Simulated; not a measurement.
**FH6N3Si: molecular dynamics**

Aim: follow the molecule's vibrations and see whether its bonds hold. The start is relaxed first. Runs: 250 steps of 0.25 fs at constant energy, with velocities drawn for 1500 K; 40 steps of 3 fs at constant energy, with velocities drawn for 300 K. SMILES of the start: N[Si](N)(N)F.

Program: an electronic-structure code. Level of theory: RKS PBE/STO-3G. These are calculated values, not measurements.

## 1. The starting structure

Bond lengths: Si1–N2 1.820 Å, N2–H3 1.060 Å, N2–H4 1.060 Å, Si1–F5 1.590 Å, Si1–N6 1.819 Å, N6–H7 1.060 Å, N6–H8 1.060 Å, Si1–N9 1.819 Å, N9–H10 1.060 Å, N9–H11 1.060 Å. Angles (14 of 15 angles, heavy atoms first): N2–Si1–F5 109.5°, N2–Si1–N6 109.5°, N2–Si1–N9 109.5°, F5–Si1–N6 109.5°, F5–Si1–N9 109.5°, N6–Si1–N9 109.5°, Si1–N2–H3 120.0°, Si1–N2–H4 120.0°, Si1–N6–H7 120.0°, Si1–N6–H8 120.0°, Si1–N9–H10 120.0°, Si1–N9–H11 120.0°, H3–N2–H4 120.0°, H7–N6–H8 120.0°.

As a file:

```xyz
11

Si    0.0000    0.0000    0.0000
N     0.0000    0.0000    1.8200
H    -0.8770   -0.2713    2.3500
H     0.8770    0.2713    2.3500
F     1.4994    0.0000   -0.5295
N    -0.8572    1.4851   -0.6061
H    -1.8773    1.4300   -0.8888
H    -0.3367    2.4058   -0.6766
N    -0.8572   -1.4851   -0.6061
H    -1.3922   -2.1014    0.0704
H    -0.8219   -1.7344   -1.6357
```

## 2. Relaxing the start

Contents of input.yaml:

```yaml
crystal:
  periodic: [false, false, false]
  atoms:
    - { symbol: Si, position_ang: [0.0, 0.0, 0.0] }
    - { symbol: "N", position_ang: [0.0, 0.0, 1.82] }
    - { symbol: H, position_ang: [-0.877, -0.2713, 2.35] }
    - { symbol: H, position_ang: [0.877, 0.2713, 2.35] }
    - { symbol: F, position_ang: [1.4994, 0.0, -0.5295] }
    - { symbol: "N", position_ang: [-0.8572, 1.4851, -0.6061] }
    - { symbol: H, position_ang: [-1.8773, 1.43, -0.8888] }
    - { symbol: H, position_ang: [-0.3367, 2.4058, -0.6766] }
    - { symbol: "N", position_ang: [-0.8572, -1.4851, -0.6061] }
    - { symbol: H, position_ang: [-1.3922, -2.1014, 0.0704] }
    - { symbol: H, position_ang: [-0.8219, -1.7344, -1.6357] }
basis:
  gaussian: { orbitals: STO-3G }
hamiltonian:
  xc: pbe
relax:
  f_tol: 0.02
  max_steps: 40
```

On the command line:

```bash
> dft run input.yaml --threads 1 --pin off --max-ram 2048MiB --backend cpu --events-out ev --progress --plain --runs-dir out
```

Standard output, shortened:

```text
Warning: RAYON_NUM_THREADS=1 ignored (pool sized by the plan → 1); use --threads N
[...]
Functional definition: PBE
[...]
496 factors; integrals over basis functions are off by at most 1.2e-5 eV
[...]
mean field -14959.57101262 eV, -549.7540947525 hartree, gradient 1.2e-5 eV, S^2 0.000000; 0 other end points of the search recorded, 0 dependent functions left out
[...]
reference -14959.57103974 eV, -549.7540957492 hartree; 25, 25 occupied and 10, 10 virtual orbitals, 496 factors
relax step   1: F+E_penalty+E_count = -14959.57101262 eV  Δ(F+E_penalty+E_count) = +0.000e0 eV  max|allowed force component| = 4.170e0 eV/Å  Δτ_max = 0.0000 Å  (23 SCF iters, accepted)
[...]
relax step   4: F+E_penalty+E_count = -14960.39245344 eV  Δ(F+E_penalty+E_count) = -8.348e-2 eV  max|allowed force component| = 8.117e-1 eV/Å  Δτ_max = 0.2000 Å  (29 SCF iters, accepted)
[...]
relax step   7: F+E_penalty+E_count = -14960.60249158 eV  Δ(F+E_penalty+E_count) = -8.985e-2 eV  max|allowed force component| = 3.298e-1 eV/Å  Δτ_max = 0.2000 Å  (30 SCF iters, accepted)
[...]
relax step  10: F+E_penalty+E_count = -14960.64211175 eV  Δ(F+E_penalty+E_count) = -2.368e-3 eV  max|allowed force component| = 1.624e-1 eV/Å  Δτ_max = 0.0564 Å  (25 SCF iters, accepted)
[...]
relax step  11: F+E_penalty+E_count = -14960.64277378 eV  Δ(F+E_penalty+E_count) = -6.620e-4 eV  max|allowed force component| = 1.632e-1 eV/Å  Δτ_max = 0.0252 Å  (24 SCF iters, accepted)
[...]
relax step  12: F+E_penalty+E_count = -14960.64417267 eV  Δ(F+E_penalty+E_count) = -1.399e-3 eV  max|allowed force component| = 1.911e-2 eV/Å  Δτ_max = 0.0091 Å  (20 SCF iters, accepted)
496 factors; integrals over basis functions are off by at most 4.2e-5 eV
[...]
mean field -14960.64417267 eV, -549.7935326569 hartree, gradient 2.7e-5 eV, S^2 0.000000; 1 other end points of the search recorded, 0 dependent functions left out
[...]
reference -14960.64419619 eV, -549.7935335212 hartree; 25, 25 occupied and 10, 10 virtual orbitals, 496 factors
Total energy: -14960.64419619 eV, -549.7935335212 hartree
Atom 0 at    -0.033286    -0.066600    -0.002305 Å, force     0.019106     0.002223     0.002974 eV/Å
Atom 1 at     0.054968    -0.204454     1.788196 Å, force    -0.011503     0.004041    -0.004495 eV/Å
Atom 2 at    -0.935050    -0.136274     2.169459 Å, force     0.010268    -0.004301    -0.000335 eV/Å
Atom 3 at     0.515443     0.667167     2.186320 Å, force    -0.001688     0.001714     0.003137 eV/Å
Atom 4 at     1.530383    -0.158270    -0.506106 Å, force    -0.001220     0.003526     0.001072 eV/Å
Atom 5 at    -0.708758     1.364351    -0.855062 Å, force     0.006258    -0.007946     0.000120 eV/Å
Atom 6 at    -1.732376     1.451433    -0.584282 Å, force    -0.011923    -0.001153     0.001700 eV/Å
Atom 7 at    -0.286706     2.251540    -0.449565 Å, force     0.004993     0.002280    -0.000775 eV/Å
Atom 8 at    -1.138588    -1.378724    -0.461915 Å, force    -0.011895    -0.013250     0.016955 eV/Å
Atom 9 at    -0.756176    -2.306094    -0.122099 Å, force    -0.003120     0.015282    -0.004630 eV/Å
Atom 10 at    -1.152955    -1.484074    -1.515040 Å, force     0.000723    -0.002416    -0.015723 eV/Å
Dipole moment:    -0.079861     0.231642     0.159808 e Å
```

It took 24 s on 1 thread of Intel Xeon Platinum 8375C at 2.90GHz (Ice Lake), shared host; peak memory 0.13 GiB.

Step by step:

```tsv
step	energy from step 1 (eV)	largest force component (eV/Å)
1	0.0000	4.1700
2	-0.5703	2.2328
3	-0.7380	0.7660
4	-0.8214	0.8117
5	-0.8704	1.1565
6	-0.9416	0.5147
7	-1.0315	0.3298
8	-1.0464	0.6513
9	-1.0687	0.1349
10	-1.0711	0.1624
11	-1.0718	0.1632
12	-1.0732	0.0191
```

Step 1 is the start.

After: Bond lengths: Si1–N2 1.798 Å, N2–H3 1.063 Å, N2–H4 1.063 Å, Si1–F5 1.645 Å, Si1–N6 1.798 Å, N6–H7 1.062 Å, N6–H8 1.063 Å, Si1–N9 1.776 Å, N9–H10 1.059 Å, N9–H11 1.058 Å. Angles (14 of 15 angles, heavy atoms first): N2–Si1–F5 104.7°, N2–Si1–N6 123.5°, N2–Si1–N9 103.4°, F5–Si1–N6 104.8°, F5–Si1–N9 118.1°, N6–Si1–N9 103.4°, Si1–N2–H3 107.8°, Si1–N2–H4 109.3°, Si1–N6–H7 107.8°, Si1–N6–H8 109.5°, Si1–N9–H10 109.8°, Si1–N9–H11 109.8°, H3–N2–H4 102.5°, H7–N6–H8 102.5°.

## 3. Run 1

250 steps of 0.25 fs at constant energy, with velocities drawn for 1500 K, from the relaxed start.

Contents of input.yaml:

```yaml
crystal:
  periodic: [false, false, false]
  atoms:
    - { symbol: Si, position_ang: [-0.033286, -0.0666, -0.002305] }
    - { symbol: "N", position_ang: [0.054968, -0.204454, 1.788196] }
    - { symbol: H, position_ang: [-0.93505, -0.136274, 2.169459] }
    - { symbol: H, position_ang: [0.515443, 0.667167, 2.18632] }
    - { symbol: F, position_ang: [1.530383, -0.15827, -0.506106] }
    - { symbol: "N", position_ang: [-0.708758, 1.364351, -0.855062] }
    - { symbol: H, position_ang: [-1.732376, 1.451433, -0.584282] }
    - { symbol: H, position_ang: [-0.286706, 2.25154, -0.449565] }
    - { symbol: "N", position_ang: [-1.138588, -1.378724, -0.461915] }
    - { symbol: H, position_ang: [-0.756176, -2.306094, -0.122099] }
    - { symbol: H, position_ang: [-1.152955, -1.484074, -1.51504] }
basis:
  gaussian: { orbitals: STO-3G }
hamiltonian:
  xc: pbe
md:
  timestep: 0.25
  n_steps: 250
  ensemble: nve
  temperature: 1500.0
  initial_velocities: maxwell_boltzmann
  seed: 41648
```

On the command line:

```bash
> dft run input.yaml --threads 1 --pin off --max-ram 2048MiB --backend cpu --events-out ev --progress --plain --runs-dir out
```

Standard output, shortened:

```text
Warning: RAYON_NUM_THREADS=1 ignored (pool sized by the plan → 1); use --threads N
[...]
[... 1 set-up line as earlier in the session ...]
[...]
500 factors; integrals over basis functions are off by at most 1.1e-5 eV
[...]
mean field -14960.64414449 eV, -549.7935316213 hartree, gradient 4.9e-5 eV, S^2 0.000000; 0 other end points of the search recorded, 0 dependent functions left out
[...]
reference -14960.64416862 eV, -549.7935325081 hartree; 25, 25 occupied and 10, 10 virtual orbitals, 500 factors
md step     0: t =     0.00 fs  T =  1500.0 K  F+E_penalty+E_count = -14960.64414449 eV  E_kin = 1.745010 eV  conserved = -14958.89913451 eV  (23 SCF iters)
[...]
md step    18: t =     4.50 fs  T =  1032.1 K  F+E_penalty+E_count = -14960.09884524 eV  E_kin = 1.200657 eV  conserved = -14958.89818859 eV  (27 SCF iters)
[...]
md step    36: t =     9.00 fs  T =   882.1 K  F+E_penalty+E_count = -14959.92454171 eV  E_kin = 1.026140 eV  conserved = -14958.89840211 eV  (24 SCF iters)
[...]
md step    54: t =    13.50 fs  T =   821.5 K  F+E_penalty+E_count = -14959.85408316 eV  E_kin = 0.955691 eV  conserved = -14958.89839213 eV  (26 SCF iters)
[...]
md step    72: t =    18.00 fs  T =  1018.1 K  F+E_penalty+E_count = -14960.08251368 eV  E_kin = 1.184378 eV  conserved = -14958.89813533 eV  (26 SCF iters)
md step    73: t =    18.25 fs  T =  1048.1 K  F+E_penalty+E_count = -14960.11769224 eV  E_kin = 1.219307 eV  conserved = -14958.89838516 eV  (26 SCF iters)
md step    74: t =    18.50 fs  T =  1063.1 K  F+E_penalty+E_count = -14960.13522992 eV  E_kin = 1.236702 eV  conserved = -14958.89852826 eV  (24 SCF iters)
```

## 4. The output, continued: dynamics from the start

The log, continued, shortened:

```text
md step    75: t =    18.75 fs  T =  1061.3 K  F+E_penalty+E_count = -14960.13321427 eV  E_kin = 1.234672 eV  conserved = -14958.89854267 eV  (26 SCF iters)
[...]
md step    99: t =    24.75 fs  T =   544.9 K  F+E_penalty+E_count = -14959.53069725 eV  E_kin = 0.633867 eV  conserved = -14958.89683049 eV  (27 SCF iters)
[...]
md step   123: t =    30.75 fs  T =   567.2 K  F+E_penalty+E_count = -14959.55704744 eV  E_kin = 0.659795 eV  conserved = -14958.89725254 eV  (27 SCF iters)
[...]
md step   147: t =    36.75 fs  T =   999.6 K  F+E_penalty+E_count = -14960.06081684 eV  E_kin = 1.162897 eV  conserved = -14958.89791963 eV  (23 SCF iters)
[...]
md step   171: t =    42.75 fs  T =   718.5 K  F+E_penalty+E_count = -14959.73324366 eV  E_kin = 0.835892 eV  conserved = -14958.89735143 eV  (26 SCF iters)
md step   172: t =    43.00 fs  T =   691.0 K  F+E_penalty+E_count = -14959.70102276 eV  E_kin = 0.803893 eV  conserved = -14958.89712957 eV  (26 SCF iters)
md step   173: t =    43.25 fs  T =   665.9 K  F+E_penalty+E_count = -14959.67155680 eV  E_kin = 0.774653 eV  conserved = -14958.89690368 eV  (26 SCF iters)
```

## 5. The output, continued: dynamics from the start

The log, continued, shortened:

```text
md step   174: t =    43.50 fs  T =   646.1 K  F+E_penalty+E_count = -14959.64837269 eV  E_kin = 0.751658 eV  conserved = -14958.89671475 eV  (26 SCF iters)
[...]
md step   193: t =    48.25 fs  T =   570.0 K  F+E_penalty+E_count = -14959.55989494 eV  E_kin = 0.663097 eV  conserved = -14958.89679774 eV  (27 SCF iters)
[...]
md step   212: t =    53.00 fs  T =   615.6 K  F+E_penalty+E_count = -14959.61224972 eV  E_kin = 0.716199 eV  conserved = -14958.89605052 eV  (27 SCF iters)
[...]
md step   231: t =    57.75 fs  T =   864.8 K  F+E_penalty+E_count = -14959.90224893 eV  E_kin = 1.006052 eV  conserved = -14958.89619672 eV  (28 SCF iters)
[...]
md step   249: t =    62.25 fs  T =   616.6 K  F+E_penalty+E_count = -14959.61348814 eV  E_kin = 0.717361 eV  conserved = -14958.89612761 eV  (27 SCF iters)
[...]
Atom 1 at    -0.040517    -0.208665     1.822685 Å, force    -2.859356     2.352713     0.122146 eV/Å
Atom 2 at     0.901962    -0.092021     2.246150 Å, force     1.525797     0.114467     0.020473 eV/Å
Atom 3 at    -0.498330     0.792087     2.166805 Å, force     0.948320    -2.442662    -0.848242 eV/Å
Atom 4 at     1.522526    -0.213800    -0.502288 Å, force     1.145614    -0.220139    -0.614457 eV/Å
Atom 5 at    -0.722006     1.464682    -0.843160 Å, force     0.997861    -0.995198    -0.298840 eV/Å
Atom 6 at    -1.537026     1.767209    -0.290624 Å, force    -1.734840    -0.332982     0.878818 eV/Å
Atom 7 at    -0.241735     2.420070    -0.829689 Å, force     1.221282    -0.842251     0.119150 eV/Å
Atom 8 at    -1.079924    -1.409146    -0.494598 Å, force     0.879718     1.657288    -3.826341 eV/Å
Atom 9 at    -1.459390    -2.066174     0.133590 Å, force    -0.788942    -1.707759     2.681712 eV/Å
Atom 10 at    -1.425997    -1.758121    -1.476844 Å, force     1.206135     1.559591     1.738185 eV/Å
Dipole moment:     0.080092     0.220824     0.190161 e Å
```

It took 8.1 min on 1 thread of Intel Xeon Platinum 8375C at 2.90GHz (Ice Lake), shared host; peak memory 0.1 GiB.

## 6. The trajectory

The trajectory, every 10 steps (energies from step 0):

```tsv
time (fs)	T (K)	potential energy change (meV/atom)	total energy change (meV/atom)
0.0	1500	0.0	0.00
2.5	999	53.2	0.27
5.0	942	59.2	0.13
7.5	632	92.0	0.26
10.0	832	70.8	0.06
12.5	627	92.5	0.19
15.0	772	77.2	0.18
17.5	926	60.8	0.15
20.0	862	67.6	0.18
22.5	701	84.7	0.14
25.0	524	103.4	0.22
27.5	618	93.4	0.12
30.0	584	97.0	0.14
32.5	651	89.9	0.16
35.0	818	72.3	0.20
37.5	998	53.3	0.15
40.0	896	64.0	0.16
42.5	745	79.9	0.15
45.0	701	84.7	0.16
47.5	636	91.6	0.18
50.0	679	87.0	0.14
52.5	595	96.0	0.27
55.0	1061	46.5	0.07
57.5	875	66.3	0.26
60.0	1036	49.1	0.03
62.5	624	92.9	0.25
```

time (fs), T (K) and a bar:
```
      0.0       1500 ##############################
      2.8       1005 ##############
      5.5        825 ########
      8.2        761 ######
     10.8        648 ##
     13.5        822 ########
     16.2        717 #####
     19.0       1043 ###############
     21.8        682 ####
     24.5        571 
     27.2        608 #
     30.0        584 
     32.5        651 ###
     35.2        847 #########
     38.0        983 #############
     40.8        845 #########
     43.5        646 ##
     46.2        756 ######
     49.0        573 
     51.8        665 ###
     54.2        903 ###########
     57.0        934 ############
     59.8       1052 ################
     62.5        624 ##
```

(Part 1 of 2 ends here.)
